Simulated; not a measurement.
# NiS2: the cost of one run

Computed with an electronic-structure code (DFT PBE+D3(BJ), scalar-relativistic, plane waves, PAW, unless a step's input says otherwise).

1 further run of the same task is left out (set aside as unsound or not needed).

## Step 1: The starting structure

Symmetry: R-3m, No. 166, trigonal system. The conventional cell has a = 3.365 Å, b = 3.365 Å, c = 15.373 Å, α = 90.00°, β = 90.00°, γ = 120.00°. Ni (site symmetry -3m) has 6 S at 2.26 Å as nearest neighbours. Around S (site symmetry 3m) lie 3 Ni at 2.26 Å.

As a file:

```
CELL_PARAMETERS angstrom
1.68259 0.97144 5.12425
-1.68259 0.97144 5.12425
0.00000 -1.94289 5.12425
ATOMIC_POSITIONS crystal
Ni 0.00000 0.00000 0.00000
S 0.59198 0.59198 0.59198
S 0.40802 0.40802 0.40802
```

It goes back to an entry of the Materials Project, which need not be the stable form.

This cell was relaxed beforehand with the same method: volume 16.75 Å³/atom, gap on the mesh none (metal).

## Step 2: Level of theory: r2SCAN

File input.yaml:

```yaml
crystal:
  lattice:
    - [1.6825913526, 0.9714445704, 5.1242459216]
    - [-1.6825913526, 0.9714445704, 5.1242459216]
    - [0.0, -1.9428891408, 5.1242459216]
  atoms:
    - { symbol: Ni, position: [0.0, 0.0, 0.0], spin: 2.0 }
    - { symbol: S, position: [0.5919827793, 0.5919827793, 0.5919827793] }
    - { symbol: S, position: [0.4080172207, 0.4080172207, 0.4080172207] }
basis:
  ecutwfc: 500
kpoints:
  mp_grid: { grid: [15, 15, 15] }
  band_path:
    path:
      - [[0.0, 0.0, 0.0], [0.5, 0.5, 0.5], [0.80937344, 0.19062656, 0.5]]
      - [[0.5, -0.19062656, 0.19062656], [0.5, 0.0, 0.0], [0.0, 0.0, 0.0], [0.34531328, -0.34531328, 0.0]]
      - [[0.65468672, 0.0, 0.34531328], [0.5, 0.0, 0.5], [0.0, 0.0, 0.0]]
    npoints: 14
hamiltonian:
  xc: r2scan
scf:
  occupations: { method: gaussian, width: 0.1 }
  n_extra_bands: 7
output:
  forces: true
  stress: true
  eigenvalues: true
  populations: true
  dos: { projected: true, de: 0.02, nscf_kmesh: { grid: [23, 23, 23] } }
  bader: true
  write_density: true
  write_potential: true
  elf: true
  volumetric_format: npy
magnetization:
  spin_polarized: true
```

The run is started by

```console
dft run input.yaml --threads 1 --pin off --max-ram 2560MiB --backend cpu --events-out ev --progress --plain --runs-dir out
```

**Question.** How long does this run take on 1 thread of Arm Neoverse V2, shared host, and how much memory does it need?

About 6.3 min, with a peak of 1.6 GiB.
